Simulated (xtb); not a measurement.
**CH3BNO2 (SMILES [N]=CB(O)O) at GFN2-xTB**

What is the vertical doublet–quartet gap of CH3BNO2 at GFN2-xTB? 

The results are computed with xtb 6.7.1.

16 further runs of the same task are left out: 16 set aside as unsound or not needed.

## Step 1: The system as given

CH3BNO2: 8 atoms, total charge 0, spin state doublet. As SMILES, `[N]=CB(O)O`. The coordinates come from a GFN2-xTB relaxation. This is one conformer, not always the lowest.

Bond lengths: N1–C2 1.218 Å, C2–B3 1.622 Å, B3–O4 1.338 Å, B3–O5 1.344 Å, C2–H6 1.098 Å, O4–H7 0.959 Å, O5–H8 0.958 Å. Angles: N1–C2–B3 123.0°, C2–B3–O4 117.3°, C2–B3–O5 120.9°, O4–B3–O5 121.9°, N1–C2–H6 124.0°, B3–C2–H6 113.0°, B3–O4–H7 115.5°, B3–O5–H8 116.5°.

## Step 2: Energy and forces at GFN2-xTB

Contents of struc.xyz:

```xyz
8

N     -1.11822000     1.76996000     0.40639000
C     -0.47793000     0.82333000     0.82812000
B      0.18736000    -0.29524000    -0.13983000
O      0.91318000    -1.25645000     0.44288000
O      0.00981000    -0.24870000    -1.47162000
H     -0.28780000     0.63570000     1.89324000
H      1.29210000    -1.90506000    -0.15263000
H     -0.51851000     0.47648000    -1.80656000
```

Command:

```bash
xtb struc.xyz -c 0 --uhf 1 --gfn 2 --grad --json > run.log 2> xtb.err
```

Log:

```text
* xtb version 6.7.1
[...]
          :  # basis functions                  23          :
[...]
          :  # electrons                        27          :
[...]
          :  Hamiltonian                  GFN2-xTB          :
[...]
          :  net charge                          0          :
          :  unpaired electrons                  1          :
[...]
   *** convergence criteria satisfied after 11 iterations ***
[...]
         ::                     SUMMARY                     ::
         :::::::::::::::::::::::::::::::::::::::::::::::::::::
         :: total energy             -15.935246463243 Eh    ::
         :: gradient norm              0.000915150326 Eh/a0 ::
         :: HOMO-LUMO gap              2.206879413601 eV    ::
         ::.................................................::
         :: SCC energy               -16.086100496599 Eh    ::
         :: -> isotropic ES            0.081727349990 Eh    ::
         :: -> anisotropic ES          0.000351919160 Eh    ::
         :: -> anisotropic XC          0.010698841108 Eh    ::
         :: -> dispersion             -0.003266226290 Eh    ::
         :: repulsion energy           0.150854033356 Eh    ::
         :: add. restraining           0.000000000000 Eh    ::
         :: total charge               0.000000000000 e     ::
         :::::::::::::::::::::::::::::::::::::::::::::::::::::
[...]
        14        1.0000           -0.3376426              -9.1877 (HOMO)
        15                         -0.2565413              -6.9808 (LUMO)
[...]
     #   Z          covCN         q      C6AA      α(0)
     1   7 N        0.912    -0.283    27.284     7.554
     2   6 C        2.726     0.007    27.848     8.639
     3   5 B        2.470     0.454    17.271     7.362
     4   8 O        1.593    -0.444    21.753     6.294
     5   8 O        1.593    -0.455    21.984     6.328
     6   1 H        0.923     0.072     2.066     2.248
     7   1 H        0.806     0.322     0.659     1.275
     8   1 H        0.806     0.327     0.644     1.261
[...]
     #   Z sym  total        # sym  WBO       # sym  WBO       # sym  WBO
 ---------------------------------------------------------------------------
     1   7 N    2.514 --     2 C    2.251     3 B    0.117
     2   6 C    3.962 --     1 N    2.251     6 H    0.875     3 B    0.800
     3   5 B    3.378 --     4 O    1.223     5 O    1.210     2 C    0.800
                             1 N    0.117
     4   8 O    2.202 --     3 B    1.223     7 H    0.870
     5   8 O    2.201 --     3 B    1.210     8 H    0.871
     6   1 H    0.984 --     2 C    0.875
     7   1 H    0.896 --     4 O    0.870
     8   1 H    0.893 --     5 O    0.871
 ---------------------------------------------------------------------------
[...]
molecular dipole:
                 x           y           z       tot (Debye)
 q only:        0.404      -0.698      -0.385
   full:        0.575      -0.969      -0.334       2.987
molecular quadrupole (traceless):
[...]
          | TOTAL ENERGY              -15.935246463243 Eh   |
          | GRADIENT NORM               0.000915150326 Eh/α |
          | HOMO-LUMO GAP               2.206879413601 eV   |
           -------------------------------------------------
[...]
```

Standard error:

```text
normal termination of xtb
```

It took 0.034 s on 1 thread of Intel Xeon Platinum 8488C (Sapphire Rapids), shared host.

## Step 3: The quartet at the same level

Contents of coord:

```
$coord
     -2.113129547079      3.344739651543      0.767965799787  n
     -0.903156806742      1.555868210188      1.564919998325  c
      0.354059086710     -0.557922741035     -0.264240404006  b
      1.725660102486     -2.374346389286      0.836921906074  o
      0.018538213283     -0.469974887194     -2.780958759522  o
     -0.543863178667      1.201298897425      3.577705088186  h
      2.441715125629     -3.600041650980     -0.288428898402  h
     -0.979841892880      0.900416703862     -3.413903627704  h
$end
```

Command:

```bash
xtb coord --gfn2 --grad --uhf 3 -P 1 > run.log
```

Log, shortened:

```text
* xtb version 6.7.1
[...]
          :  # basis functions                  23          :
[...]
          :  # electrons                        27          :
[...]
          :  Hamiltonian                  GFN2-xTB          :
[...]
          :  net charge                          0          :
          :  unpaired electrons                  3          :
[...]
   *** convergence criteria satisfied after 13 iterations ***
[...]
         ::                     SUMMARY                     ::
         :::::::::::::::::::::::::::::::::::::::::::::::::::::
         :: total energy             -15.756378187013 Eh    ::
         :: gradient norm              0.177695668870 Eh/a0 ::
         :: HOMO-LUMO gap              3.589305599093 eV    ::
         ::.................................................::
         :: SCC energy               -15.907232220365 Eh    ::
         :: -> isotropic ES            0.081319787655 Eh    ::
         :: -> anisotropic ES          0.000717759248 Eh    ::
         :: -> anisotropic XC          0.002042445040 Eh    ::
         :: -> dispersion             -0.003235683305 Eh    ::
         :: repulsion energy           0.150854033352 Eh    ::
         :: add. restraining           0.000000000000 Eh    ::
         :: total charge              -0.000000000000 e     ::
         :::::::::::::::::::::::::::::::::::::::::::::::::::::
[...]
        15        1.0000           -0.2453859              -6.6773 (HOMO)
        16                         -0.1134813              -3.0880 (LUMO)
[...]
molecular dipole:
                 x           y           z       tot (Debye)
 q only:        0.232      -0.415      -0.195
   full:        0.233      -0.439      -0.291       1.464
molecular quadrupole (traceless):
[...]
          | TOTAL ENERGY              -15.756378187013 Eh   |
          | GRADIENT NORM               0.177695668870 Eh/α |
          | HOMO-LUMO GAP               3.589305599093 eV   |
           -------------------------------------------------
[...]
```

Standard error:

```text
normal termination of xtb
```

It took 0.034 s on 1 thread of Intel Xeon Platinum 8488C (Sapphire Rapids), shared host.

## Step 4: Results

Level: GFN2-xTB.

```
                                        quantity         value
                           doublet: total energy  -15.93525 Eh
                          doublet: dipole moment        2.99 D
            doublet: HOMO energy (partly filled)      -9.19 eV
                            doublet: LUMO energy      -6.98 eV
                      doublet: dispersion energy  -8.58 kJ/mol
               doublet: largest force on an atom    0.031 eV/Å
         doublet: mean polarisability (D4 model)    41.0 bohr³
                           quartet: total energy  -15.75638 Eh
                          quartet: dipole moment        1.46 D
            quartet: HOMO energy (partly filled)      -6.68 eV
                            quartet: LUMO energy      -3.09 eV
                      quartet: dispersion energy  -8.50 kJ/mol
               quartet: largest force on an atom    6.846 eV/Å
         quartet: mean polarisability (D4 model)    40.8 bohr³
vertical energy of the quartet above the doublet      4.867 eV
```

What this shows: The method runs without spin polarisation, so open shells lack the exchange term that lowers high spin: such gaps come out too high and can have the wrong sign. At this shape the quartet lies 4.87 eV (470 kJ/mol) above the doublet. Mulliken charges (doublet) run from -0.46 on O5 to +0.45 on B3. Mulliken charges (quartet) run from -0.46 on O4 to +0.42 on B3.
